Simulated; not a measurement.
# InAs (wurtzite): the structure under pressure


Method: DFT r2SCAN, scalar-relativistic, plane waves, PAW.

3 further runs of the same task are left out: 3 that didn't finish.

## 1. The starting structure

It takes space group P6_3mc (No. 186, hexagonal). The conventional cell has a = 4.274 Å, b = 4.274 Å, c = 7.025 Å, α = 90.00°, β = 90.00°, γ = 120.00°. In (site symmetry 3m) is surrounded by 4 As at 2.62 to 2.63 Å. As (site symmetry 3m) has 4 In at 2.62 to 2.63 Å as nearest neighbours.

As a file:

```
CELL_PARAMETERS angstrom
4.27400 0.00000 0.00000
-2.13700 3.70139 0.00000
0.00000 0.00000 7.02500
ATOMIC_POSITIONS crystal
In 0.33333 0.66667 0.00000
In 0.66667 0.33333 0.50000
As 0.33333 0.66667 0.37500
As 0.66667 0.33333 0.87500
```

## 2. Cell and atoms relaxed at 0 GPa

The input, input.yaml:

```yaml
crystal:
  lattice:
    - [4.274, 0.0, 0.0]
    - [-2.137, 3.7013925758, 0.0]
    - [0.0, 0.0, 7.025]
  atoms:
    - { symbol: In, position: [0.3333333333, 0.6666666667, 0.0] }
    - { symbol: In, position: [0.6666666667, 0.3333333333, 0.5] }
    - { symbol: As, position: [0.3333333333, 0.6666666667, 0.375] }
    - { symbol: As, position: [0.6666666667, 0.3333333333, 0.875] }
scf:
  occupations: { method: gaussian, width: 0.02 }
output:
  forces: true
  stress: true
  eigenvalues: true
  write_density: true
  write_potential: true
  elf: true
  volumetric_format: npy
hamiltonian:
  xc: r2scan
basis:
  ecutwfc: 500
kpoints:
  mp_grid: { grid: [12, 12, 8] }
relax:
  f_tol: 0.001
  max_steps: 60
  cell: { stress_tol: 0.01, p_target: 0 }
```

Started as:

```bash
> dft run input.yaml --threads 2 --pin off --max-ram 6144MiB --backend cpu --events-out ev --progress --plain --runs-dir out
```

The log of the run:

```text
Warning: RAYON_NUM_THREADS=2 ignored (pool sized by the plan → 2); use --threads N
Engine: dft, aarch64-unknown-linux-gnu
Pseudopotentials: kind: paw
Pseudopotential: In, paw, valence charge 13, recommended cutoff 500 eV (meta_gga), In.paw
Pseudopotential: As, paw, valence charge 15, recommended cutoff 500 eV (meta_gga), As.paw
Functional definition: r2SCAN
  parameter k0 = 0.174
  parameter k1 = 0.065
  parameter a1 = 4.9479
  exchange = r2scan_x(k0 = k0, k1 = k1, a1 = a1)
  correlation = r2scan_c
Crystal: 4 atoms, lattice volume = 111.134 Å³
Basis set: ecut = 500 eV, 2803 PW (Γ), exchange–correlation on 128×128×216 points (64 copies of the dense FFT grid, shifted against one another)
Bands: 34, of which v1, the nominal top of the filled ones, is band 28 counted from 1 (27 counted from 0)
Symmetry: 12 space group operations
Space group: P63mc (ITA 186), of the structure as read, at distance tolerance 4.8e-5 Å
k-points: 95 of 1152 (time reversal used)
Non-local potential: In, projectors of the file, l = 0: 2, l = 1: 2, l = 2: 2, l = 3: 2
Non-local potential: As, projectors of the file, l = 0: 2, l = 1: 2, l = 2: 3, l = 3: 1
PAW form: soft (Blöchl's): semilocal exchange-correlation on the pseudo side does not see the compensation charge
PAW frozen core: In, regenerated for the run's functional (the file was generated under x = pbe(κ = 0.804, μ = 0.2195149727645171), c = pbe(β = 0.06672455060314922))
PAW frozen core: As, regenerated for the run's functional (the file was generated under x = pbe(κ = 0.804, μ = 0.2195149727645171), c = pbe(β = 0.06672455060314922))
PAW one-centre angular grid: In, 590 points (default); XC on 289 of its mesh's 2783 points in the sphere
PAW one-centre angular grid: As, 590 points (default); XC on 160 Gauss nodes
Initial density: superposition of atomic densities (neutral atoms: chi_scale 0, normalization atom), corrected by the library's trained network
Initial wavefunctions: pseudopotential atomic-orbital guess
Functional: x = r2scan, c = r2scan; τ floored in thin density (d = 2e-4 eV/Å³)
SCF iter   1: F=—  HF=-20954.300116 eV  |F-HF|=—  |Δ(HF+E_count)|=         —  Δρ=5.99e-3  dr2=2.21e-2  dr2_τ=1.67e-2  ethr=1.77e-3  ⟨swp⟩=6.9  Hψ=14400  notcnv=0
preconditioner: auto → Resta (q_TF=auto, 2.434 Å⁻¹)  ε∞=3.1  [insulator: Δε(μ)=0.238 eV  Ē_g=14.749 eV  σ=0.020 eV  W_gap=1.00  n_scr=22 (ndim 8)  ℏωp=21.1 eV  f_vac=0.097  D(μ)=0.00/eV (n_scr^D=0)  ε∞_Penn≈3.1]
SCF iter   2: F=—  HF=-20954.315027 eV  |F-HF|=—  |Δ(HF+E_count)|=   1.49e-2  Δρ=2.46e-3  dr2=4.09e-3  dr2_τ=1.47e-4  ethr=3.94e-5  ⟨swp⟩=3.0  Hψ=7505  notcnv=0  defer=135
SCF iter   3: F=—  HF=-20954.315463 eV  |F-HF|=—  |Δ(HF+E_count)|=   4.36e-4  Δρ=8.60e-4  dr2=7.51e-4  dr2_τ=1.35e-5  ethr=7.30e-6  ⟨swp⟩=3.0  Hψ=5239  notcnv=0  defer=135
SCF iter   4: F=—  HF=-20954.315607 eV  |F-HF|=—  |Δ(HF+E_count)|=   1.45e-4  Δρ=2.23e-4  dr2=6.17e-5  dr2_τ=1.48e-6  ethr=1.34e-6  ⟨swp⟩=2.2  Hψ=5476  notcnv=0  defer=135
SCF iter   5: F=—  HF=-20954.315633 eV  |F-HF|=—  |Δ(HF+E_count)|=   2.58e-5  Δρ=6.46e-5  dr2=5.99e-6  dr2_τ=8.41e-8  ethr=1.10e-7  ⟨swp⟩=2.0  Hψ=5755  notcnv=0  defer=135
SCF iter   6: F=—  HF=-20954.315638 eV  |F-HF|=—  |Δ(HF+E_count)|=   4.54e-6  Δρ=9.90e-6  dr2=1.10e-7  dr2_τ=2.81e-9  ethr=1.07e-8  ⟨swp⟩=2.0  Hψ=4476  notcnv=0  defer=135
SCF iter   7: F=-20954.315638 eV  HF=-20954.315638 eV  |F-HF|=1.71e-9  |Δ(HF+E_count)|=   9.61e-8  Δρ=2.27e-6  dr2=5.50e-9  dr2_τ=1.76e-10  ethr=1.79e-10  ⟨swp⟩=13.1  Hψ=23353  notcnv=0
SCF 1 converged in 7 iterations: F = -20954.315638 eV  dr2 = 5.50e-9
relax step   1: F+E_penalty+E_count = -20954.31563783 eV  Δ(F+E_penalty+E_count) = +0.000e0 eV  max|allowed force component| = 4.058e-2 eV/Å  Δτ_max = 0.0000 Å  P = +1.553 GPa  Ω = 111.134 Å³  (7 SCF iters, dr2 threshold 1.00e-7 eV, accepted)
Crystal: 4 atoms, lattice volume = 115.507 Å³
Basis set: ecut = 500 eV, 2899 PW (Γ), exchange–correlation on 128×128×216 points (64 copies of the dense FFT grid, shifted against one another)
Initial density: handed on by an earlier stage of this run
Initial wavefunctions: those handed on with the density
iter 1 solved again at ethr=3.83e-6 eV; its pass at ethr=3.10e-3 eV (dr2=2.15e-3 eV) is discarded
SCF iter   1: F=—  HF=-20954.275945 eV  |F-HF|=—  |Δ(HF+E_count)|=         —  Δρ=1.04e-3  dr2=1.98e-3  dr2_τ=1.72e-2  ethr=3.83e-6  ⟨swp⟩=2.9  Hψ=18395  notcnv=0
preconditioner: auto → Resta (q_TF=auto, 2.418 Å⁻¹)  ε∞=3.0  [insulator: Δε(μ)=0.117 eV  Ē_g=14.513 eV  σ=0.020 eV  W_gap=1.00  n_scr=22 (ndim 8)  ℏωp=20.7 eV  f_vac=0.111  D(μ)=0.00/eV (n_scr^D=0)  ε∞_Penn≈3.0]
SCF iter   2: F=—  HF=-20954.325622 eV  |F-HF|=—  |Δ(HF+E_count)|=   4.97e-2  Δρ=1.11e-3  dr2=2.31e-3  dr2_τ=1.51e-5  ethr=3.54e-6  ⟨swp⟩=3.0  Hψ=6510  notcnv=0
SCF iter   3: F=—  HF=-20954.325294 eV  |F-HF|=—  |Δ(HF+E_count)|=   3.28e-4  Δρ=5.13e-4  dr2=4.31e-4  dr2_τ=5.35e-6  ethr=3.54e-6  ⟨swp⟩=2.0  Hψ=3925  notcnv=0
SCF iter   4: F=—  HF=-20954.325336 eV  |F-HF|=—  |Δ(HF+E_count)|=   4.25e-5  Δρ=1.71e-4  dr2=2.57e-5  dr2_τ=8.16e-7  ethr=7.70e-7  ⟨swp⟩=2.0  Hψ=5890  notcnv=0
SCF iter   5: F=—  HF=-20954.325323 eV  |F-HF|=—  |Δ(HF+E_count)|=   1.34e-5  Δρ=1.52e-4  dr2=3.46e-5  dr2_τ=3.44e-7  ethr=4.59e-8  ⟨swp⟩=2.0  Hψ=5890  notcnv=0
SCF iter   6: F=—  HF=-20954.325318 eV  |F-HF|=—  |Δ(HF+E_count)|=   4.96e-6  Δρ=4.62e-5  dr2=4.04e-6  dr2_τ=2.36e-8  ethr=4.59e-8  ⟨swp⟩=2.0  Hψ=3763  notcnv=0
SCF iter   7: F=—  HF=-20954.325318 eV  |F-HF|=—  |Δ(HF+E_count)|=   4.63e-7  Δρ=2.12e-5  dr2=7.06e-7  dr2_τ=4.57e-9  ethr=7.22e-9  ⟨swp⟩=2.0  Hψ=3893  notcnv=0
SCF iter   8: F=-20954.325318 eV  HF=-20954.325318 eV  |F-HF|=1.93e-8  |Δ(HF+E_count)|=   5.45e-8  Δρ=6.00e-6  dr2=6.25e-8  dr2_τ=3.59e-10  ethr=7.14e-10  ⟨swp⟩=9.0  Hψ=20019  notcnv=0
SCF 2 converged in 8 iterations: F = -20954.325318 eV  dr2 = 6.25e-8
  Residual-converged pass: ⟨swp⟩=1.0  Hψ=3610  notcnv=0  max |occ|·‖R‖ = 7.1e-9 eV (tolerance 1.0e-8 eV)  dr2=6.25e-8  dr2_τ=3.59e-10  dr2_onsite=3.31e-9  max |Δocc| = 1.7e-11
relax step   2: F+E_penalty+E_count = -20954.32531755 eV  Δ(F+E_penalty+E_count) = -9.680e-3 eV  max|allowed force component| = 1.853e-2 eV/Å  Δτ_max = 0.0037 Å  P = -0.739 GPa  Ω = 115.507 Å³  energy of the carried Pulay correction = -4.047e-4 eV  (8 SCF iters, dr2 threshold 4.00e-7 eV, accepted)
Crystal: 4 atoms, lattice volume = 114.066 Å³
Basis set: ecut = 500 eV, 2875 PW (Γ), exchange–correlation on 128×128×216 points (64 copies of the dense FFT grid, shifted against one another)
iter 1 solved again at ethr=3.81e-7 eV; its pass at ethr=3.10e-3 eV (dr2=2.13e-4 eV) is discarded
SCF iter   1: F=—  HF=-20954.323707 eV  |F-HF|=—  |Δ(HF+E_count)|=         —  Δρ=3.51e-4  dr2=2.04e-4  dr2_τ=1.90e-3  ethr=3.81e-7  ⟨swp⟩=3.0  Hψ=17873  notcnv=0
preconditioner: auto → Resta (q_TF=auto, 2.423 Å⁻¹)  ε∞=3.0  [insulator: Δε(μ)=0.112 eV  Ē_g=14.578 eV  σ=0.020 eV  W_gap=1.00  n_scr=22 (ndim 8)  ℏωp=20.9 eV  f_vac=0.097  D(μ)=0.00/eV (n_scr^D=0)  ε∞_Penn≈3.0]
SCF iter   2: F=—  HF=-20954.329065 eV  |F-HF|=—  |Δ(HF+E_count)|=   5.36e-3  Δρ=3.58e-4  dr2=2.31e-4  dr2_τ=1.47e-6  ethr=3.64e-7  ⟨swp⟩=2.9  Hψ=5801  notcnv=0
SCF iter   3: F=—  HF=-20954.329038 eV  |F-HF|=—  |Δ(HF+E_count)|=   2.63e-5  Δρ=1.73e-4  dr2=4.86e-5  dr2_τ=3.84e-7  ethr=3.64e-7  ⟨swp⟩=2.0  Hψ=3868  notcnv=0
SCF iter   4: F=—  HF=-20954.329043 eV  |F-HF|=—  |Δ(HF+E_count)|=   4.34e-6  Δρ=4.20e-5  dr2=1.43e-6  dr2_τ=7.49e-8  ethr=8.68e-8  ⟨swp⟩=2.0  Hψ=5890  notcnv=0
SCF iter   5: F=—  HF=-20954.329041 eV  |F-HF|=—  |Δ(HF+E_count)|=   1.62e-6  Δρ=3.67e-5  dr2=1.94e-6  dr2_τ=2.21e-8  ethr=7.14e-10  ⟨swp⟩=11.0  Hψ=28615  notcnv=0
SCF iter   6: F=-20954.329041 eV  HF=-20954.329041 eV  |F-HF|=1.10e-7  |Δ(HF+E_count)|=   1.82e-7  Δρ=1.20e-5  dr2=2.65e-7  dr2_τ=1.49e-9  ethr=7.14e-10  ⟨swp⟩=7.0  Hψ=20298  notcnv=0
SCF 3 converged in 6 iterations: F = -20954.329041 eV  dr2 = 2.65e-7
relax step   3: F+E_penalty+E_count = -20954.32904076 eV  Δ(F+E_penalty+E_count) = -3.723e-3 eV  max|allowed force component| = 2.139e-3 eV/Å  Δτ_max = 0.0020 Å  P = -0.037 GPa  Ω = 114.066 Å³  energy of the carried Pulay correction = -2.731e-4 eV  (6 SCF iters, dr2 threshold 4.00e-7 eV, accepted)
Crystal: 4 atoms, lattice volume = 113.983 Å³
iter 1 solved again at ethr=7.83e-9 eV; its pass at ethr=3.10e-3 eV (dr2=4.38e-6 eV) is discarded
SCF iter   1: F=—  HF=-20954.329015 eV  |F-HF|=—  |Δ(HF+E_count)|=         —  Δρ=6.36e-5  dr2=3.98e-6  dr2_τ=2.90e-5  ethr=7.83e-9  ⟨swp⟩=3.3  Hψ=16480  notcnv=0
preconditioner: auto → Resta (q_TF=auto, 2.424 Å⁻¹)  ε∞=3.0  [insulator: Δε(μ)=0.133 eV  Ē_g=14.578 eV  σ=0.020 eV  W_gap=1.00  n_scr=22 (ndim 8)  ℏωp=20.9 eV  f_vac=0.100  D(μ)=0.00/eV (n_scr^D=0)  ε∞_Penn≈3.0]
SCF iter   2: F=—  HF=-20954.329059 eV  |F-HF|=—  |Δ(HF+E_count)|=   4.41e-5  Δρ=3.30e-5  dr2=1.53e-6  dr2_τ=3.42e-8  ethr=7.11e-9  ⟨swp⟩=2.6  Hψ=5045  notcnv=0
SCF iter   3: F=—  HF=-20954.329059 eV  |F-HF|=—  |Δ(HF+E_count)|=   5.83e-8  Δρ=1.89e-5  dr2=5.02e-7  dr2_τ=5.89e-9  ethr=2.72e-9  ⟨swp⟩=1.0  Hψ=3230  notcnv=0
SCF iter   4: F=—  HF=-20954.329059 eV  |F-HF|=—  |Δ(HF+E_count)|=   4.81e-8  Δρ=3.03e-6  dr2=1.11e-8  dr2_τ=3.29e-10  ethr=8.96e-10  ⟨swp⟩=3.0  Hψ=5890  notcnv=0
SCF iter   5: F=-20954.329059 eV  HF=-20954.329059 eV  |F-HF|=1.74e-9  |Δ(HF+E_count)|=   6.85e-9  Δρ=1.88e-6  dr2=4.39e-9  dr2_τ=5.44e-11  ethr=9.07e-12  ⟨swp⟩=7.5  Hψ=17729  notcnv=0
SCF 4 converged in 5 iterations: F = -20954.329059 eV  dr2 = 4.39e-9
relax step   4: F+E_penalty+E_count = -20954.32905942 eV  Δ(F+E_penalty+E_count) = -1.866e-5 eV  max|allowed force component| = 1.307e-3 eV/Å  Δτ_max = 0.0006 Å  P = +0.004 GPa  Ω = 113.983 Å³  energy of the carried Pulay correction = -2.655e-4 eV  (5 SCF iters, dr2 threshold 5.08e-9 eV, accepted)
Crystal: 4 atoms, lattice volume = 113.990 Å³
iter 1 solved again at ethr=6.98e-10 eV; its pass at ethr=3.10e-3 eV (dr2=3.91e-7 eV) is discarded
SCF iter   1: F=—  HF=-20954.329056 eV  |F-HF|=—  |Δ(HF+E_count)|=         —  Δρ=2.24e-5  dr2=4.14e-7  dr2_τ=3.26e-6  ethr=6.98e-10  ⟨swp⟩=3.0  Hψ=16595  notcnv=0
preconditioner: auto → Resta (q_TF=auto, 2.424 Å⁻¹)  ε∞=3.0  [insulator: Δε(μ)=0.135 eV  Ē_g=14.577 eV  σ=0.020 eV  W_gap=1.00  n_scr=22 (ndim 8)  ℏωp=20.9 eV  f_vac=0.100  D(μ)=0.00/eV (n_scr^D=0)  ε∞_Penn≈3.0]
SCF iter   2: F=—  HF=-20954.329060 eV  |F-HF|=—  |Δ(HF+E_count)|=   4.02e-6  Δρ=1.11e-5  dr2=1.41e-7  dr2_τ=3.74e-9  ethr=6.98e-10  ⟨swp⟩=2.6  Hψ=5013  notcnv=0
SCF iter   3: F=—  HF=-20954.329060 eV  |F-HF|=—  |Δ(HF+E_count)|=   2.65e-9  Δρ=5.95e-6  dr2=4.24e-8  dr2_τ=6.70e-10  ethr=2.52e-10  ⟨swp⟩=1.0  Hψ=3232  notcnv=0
SCF iter   4: F=—  HF=-20954.329060 eV  |F-HF|=—  |Δ(HF+E_count)|=   2.84e-9  Δρ=7.58e-7  dr2=8.41e-10  dr2_τ=4.93e-11  ethr=7.57e-11  ⟨swp⟩=2.0  Hψ=3990  notcnv=0
SCF iter   5: F=—  HF=-20954.329060 eV  |F-HF|=—  |Δ(HF+E_count)|=  3.31e-10  Δρ=3.31e-7  dr2=1.72e-10  dr2_τ=2.49e-12  ethr=1.00e-12  ⟨swp⟩=6.9  Hψ=16163  notcnv=0
SCF iter   6: F=-20954.329060 eV  HF=-20954.329060 eV  |F-HF|=7.28e-12  |Δ(HF+E_count)|=  2.55e-11  Δρ=1.18e-7  dr2=2.38e-11  dr2_τ=3.88e-13  ethr=1.00e-12  ⟨swp⟩=6.0  Hψ=14952  notcnv=0
SCF 5 converged in 6 iterations: F = -20954.329060 eV  dr2 = 2.38e-11
relax step   5: F+E_penalty+E_count = -20954.32906045 eV  Δ(F+E_penalty+E_count) = -1.027e-6 eV  max|allowed force component| = 2.464e-5 eV/Å  Δτ_max = 0.0002 Å  P = +0.000 GPa  Ω = 113.990 Å³  energy of the carried Pulay correction = -2.662e-4 eV  (6 SCF iters, dr2 threshold 1.07e-10 eV, accepted)
Initial wavefunctions: pseudopotential atomic-orbital guess (no wavefunctions were taken with the density)
iter 1 solved again at ethr=5.57e-8 eV; its pass at ethr=3.10e-3 eV (dr2=3.12e-5 eV) is discarded
SCF iter   1: F=—  HF=-20954.329340 eV  |F-HF|=—  |Δ(HF+E_count)|=         —  Δρ=2.77e-5  dr2=6.24e-8  dr2_τ=2.83e-7  ethr=5.57e-8  ⟨swp⟩=3.4  Hψ=22131  notcnv=0
SCF iter   2: F=—  HF=-20954.329346 eV  |F-HF|=—  |Δ(HF+E_count)|=   5.82e-6  Δρ=1.41e-5  dr2=1.84e-8  dr2_τ=3.82e-8  ethr=1.11e-10  ⟨swp⟩=2.3  Hψ=5931  notcnv=0
SCF iter   3: F=—  HF=-20954.329347 eV  |F-HF|=—  |Δ(HF+E_count)|=   9.08e-7  Δρ=2.91e-6  dr2=1.43e-9  dr2_τ=1.46e-9  ethr=3.28e-11  ⟨swp⟩=2.0  Hψ=4940  notcnv=0
SCF iter   4: F=—  HF=-20954.329347 eV  |F-HF|=—  |Δ(HF+E_count)|=   3.37e-8  Δρ=3.19e-7  dr2=4.99e-11  dr2_τ=8.97e-12  ethr=2.56e-12  ⟨swp⟩=2.0  Hψ=5890  notcnv=0
SCF iter   5: F=—  HF=-20954.329347 eV  |F-HF|=—  |Δ(HF+E_count)|=  9.09e-11  Δρ=1.22e-7  dr2=3.75e-12  dr2_τ=3.36e-12  ethr=1.00e-12  ⟨swp⟩=1.0  Hψ=3231  notcnv=0
SCF iter   6: F=-20954.329347 eV  HF=-20954.329347 eV  |F-HF|=3.64e-12  |Δ(HF+E_count)|=  5.46e-11  Δρ=9.31e-9  dr2=7.61e-14  dr2_τ=8.15e-15  ethr=1.00e-12  ⟨swp⟩=5.2  Hψ=12353  notcnv=0
SCF 6 converged in 6 iterations: F = -20954.329347 eV  dr2 = 7.61e-14
relax step   6: F+E_penalty+E_count = -20954.32934681 eV  Δ(F+E_penalty+E_count) = -2.864e-4 eV  max|allowed force component| = 2.663e-5 eV/Å  Δτ_max = 0.0000 Å  P = +0.003 GPa  Ω = 113.990 Å³  stress off target by 2.98e-3 GPa  SCF on the basis re-selected at this cell (its energy is not comparable with the rows above)  (6 SCF iters)
basis re-selected at this cell: Δ(F+E_penalty+E_count) = -2.864e-4 eV, ΔP = +0.003 GPa vs the last step (what re-selecting the basis moved, of the pressure what is left beyond the Pulay correction that the steps carried, after the strain that the cell walked since its last selection, with what the two solves' SCF thresholds leave and, on support functions, any second-order correction that the steps lacked; it is no measure of the basis error at this ecutwfc). This SCF's stress stands 2.98e-3 GPa from its target on what of the cell is left free (relax.cell.stress_tol is 1.00e-2 GPa) and its largest allowed force component is 2.66e-5 eV/Å (relax.f_tol is 1.00e-3 eV/Å): within both
SCF converged after 6 iterations
Free energy (F): -20954.329347 eV
Harris-Foulkes:  -20954.329347 eV  (|F-HF|=3.64e-12)
Internal energy: -20954.329347 eV  (E = F + TS)
E sigma→0 (E₀):  -20954.329347 eV
Fermi energy:    7.330052 eV
--- Per-component energies (eV) ---
  E_band       = -680.109570
  E_kinetic    = 692.016281
  E_local      = -6652.653348  (includes V_loc(G=0)·N_el)
  E_nonlocal   = -603.999914
  E_hartree    = 3215.260202
  E_xc         = -549.370072
  E_vxc        = -380.814323  (∫ρ·V_xc dr)
  E_paw        = -12066.265198  (= ΣΔE_a)
  E_vpaw       = -188.673065  (= ΣTr[D̂ρ^β])
  E_aug_tail   = 0.000001  (compensation charges beyond the density's cutoff)
  E_vtau       = 23.494406  (kinetic-family band-sum trace: ∫τ·v_τ [+ j·A + Jᵃ·Aᵃ] dr)
  E_ewald      = -4988.333576
  E_core_change = -0.983724  (= ΣΔE_core)
  E_smearing   = -0.000000  (= −TS)
  E_closure    = -0.000000  (closes the sum)
  Σ components = -20954.329347   (vs F -20954.329347, Δ=0.00e0)
--- Forces (eV/Å), atoms counted from 1 ---
  atom   1  In    -0.00000000     0.00000000    -0.00002666
  atom   2  In    -0.00000000    -0.00000000    -0.00002666
  atom   3  As     0.00000000     0.00000000     0.00002660
  atom   4  As     0.00000000    -0.00000000     0.00002660
  max |Σ_I F_I| component: 1.14e-7 eV/Å
--- Stress (GPa, compression-positive) ---
        0.002979      -0.000000      -0.000000
        0.000000       0.002979       0.000000
        0.000000       0.000000       0.002180
  P = ⅓ Tr σ = 0.0027 GPa (0.027 kbar)
--- Band table (eV; the first three rows and the last of 95) ---
  k-point 0: bands = ["-28.3385", "-28.3384", "-28.3364", "-28.3364", "-28.3363", "-28.3363", "-28.3278", "-28.3278", "-28.3274", "-28.3274", "-7.7449", "-7.6272", "-7.6228", "-7.6228", "-7.6027", "-7.6027", "-7.5131", "-7.5131", "-7.4921", "-7.4921", "-4.8898", "-3.4451", "1.4876", "6.2277", "6.2277", "7.1347", "7.2615", "7.2615", "7.3967", "8.2934", "11.3624", "11.3624", "11.6694", "12.9546"]
  k-point 1: bands = ["-28.3385", "-28.3385", "-28.3364", "-28.3364", "-28.3363", "-28.3363", "-28.3277", "-28.3277", "-28.3274", "-28.3274", "-7.7407", "-7.6320", "-7.6222", "-7.6222", "-7.6036", "-7.6036", "-7.5122", "-7.5122", "-7.4928", "-7.4928", "-4.8494", "-3.5263", "1.6465", "6.2602", "6.2602", "6.3198", "7.2125", "7.2125", "8.1258", "8.3342", "11.4081", "11.4081", "11.5882", "12.8605"]
  k-point 2: bands = ["-28.3385", "-28.3385", "-28.3364", "-28.3364", "-28.3363", "-28.3363", "-28.3277", "-28.3277", "-28.3275", "-28.3275", "-7.7286", "-7.6455", "-7.6203", "-7.6203", "-7.6061", "-7.6061", "-7.5096", "-7.5096", "-7.4947", "-7.4947", "-4.7306", "-3.7378", "2.0889", "5.3671", "6.3550", "6.3550", "7.0788", "7.0788", "8.4534", "8.7426", "11.5404", "11.5404", "11.5532", "12.6212"]
  k-point 94: bands = ["-28.3382", "-28.3382", "-28.3364", "-28.3364", "-28.3363", "-28.3363", "-28.3275", "-28.3275", "-28.3274", "-28.3274", "-7.7717", "-7.7717", "-7.5775", "-7.5775", "-7.5744", "-7.5744", "-7.5062", "-7.5062", "-7.5049", "-7.5049", "-3.0133", "-3.0133", "1.5160", "1.5160", "4.0810", "4.0810", "5.7865", "5.7865", "9.7237", "9.7237", "12.1456", "12.1456", "13.1662", "13.1662"]
--- Relaxed structure (5 steps of the walk, 5 accepted, 1 SCFs on fresh bases) ---
  F+E_penalty+E_count = -20954.32934681 eV   max|allowed force component| = 2.663e-5 eV/Å   (the final SCF, on the basis selected at the relaxed cell)
  cell:  # Å, volume = 113.9904 Å³
    - [4.310400165012775, -6.735383546852628e-19, -1.3421623648662542e-18]
    - [-2.1552000825063873, 3.732916043377699, 6.710811824331271e-19]
    - [-2.2060577007845574e-18, -1.2458215699636436e-35, 7.084392936657146]
  atoms:
    - { symbol: In, position: [0.3333333333333333, 0.6666666666666666, 0.0003066240255388953] }
    - { symbol: In, position: [0.6666666666666665, 0.3333333333333333, 0.5003066240255388] }
    - { symbol: As, position: [0.3333333333333333, 0.6666666666666666, 0.3746933759744611] }
    - { symbol: As, position: [0.6666666666666665, 0.3333333333333333, 0.874693375974461] }
```

Wall time 4.8 min (2 threads of Arm Neoverse V1, shared host); peak memory 0.8 GiB.

The steps of the relaxation:

```
step  E - E(step 1) (eV/cell)  largest force component (eV/Å)  pressure (GPa)  volume (Å³)
   1                   0.0000                          0.0406            1.55       111.13
   2                  -0.0097                          0.0185           -0.74       115.51
   3                  -0.0134                          0.0021           -0.04       114.07
   4                  -0.0134                          0.0013            0.00       113.98
   5                  -0.0134                          0.0000            0.00       113.99
   6                  -0.0137                          0.0000            0.00       113.99
```

Step 1 is the start. Step 6 repeats the geometry before it on a plane-wave basis chosen anew for that cell, so its energy need not be comparable with the rows above.

«Before» is this run's own start.

|  | before | after | change |
| --- | --- | --- | --- |
| a (Å) | 4.274 | 4.310 | +0.9 % |
| b (Å) | 4.274 | 4.310 | +0.9 % |
| c (Å) | 7.025 | 7.084 | +0.8 % |
| volume (Å³/atom) | 27.78 | 28.50 | +2.6 % |
| shortest distance (Å) | 2.619 | 2.643 | +0.9 % |
| space group (0.01 Å) | P6_3mc | P6_3mc | same |

Forces and stress were held to the start's 12 operations: a distortion of lower symmetry was not tested.

Density in a lattice plane of the grid's cell (edges 4.31 and 7.08 Å, at 0.333 of the third edge), which holds In and As.

Ten even steps from '0' (0.02 e/Å³) to '9' (22.47 e/Å³):
```
00000000021000
00000000397200
00000000397200
00000000021000
00000000000000
00000000000000
00000000000000
00000000000000
00000000132100
00000000254200
00000000132100
00000000000000
00000000000000
00000000000000
00000000000000
00000000000000
00000000000000
00000000000000
00000000000000
00000000000000
```
Columns run along the first of these edges and rows up along the second, over one cell in 14 and 20 even steps from the bottom left corner. Atoms in the plane (fractional): In at (0.67, 0.50), As at (0.67, 0.87).

ELF in the same plane.

Ten even steps from '0' (0.00) to '9' (0.73):
```
63224799756899
74235898422599
74225898422589
62113788756888
41002589999997
20001358999875
10000233333333
21111223322322
33333333100232
46666432000133
68887533100233
78888743333324
78888743333235
67776542222234
45665321100112
23443100000001
12222100000001
22222223344332
32223457777775
43223689888998
```
Columns run along the first of these edges and rows up along the second, over one cell in 14 and 20 even steps from the bottom left corner. Atoms in the plane (fractional): In at (0.67, 0.50), As at (0.67, 0.87).

Both are smooth fields of the valence electrons: close to the nuclei they are not physical.

The highest ELF values outside the cores: 0.77 on the As–In line, 1.1 Å from As.

[end of part 1 of 3]
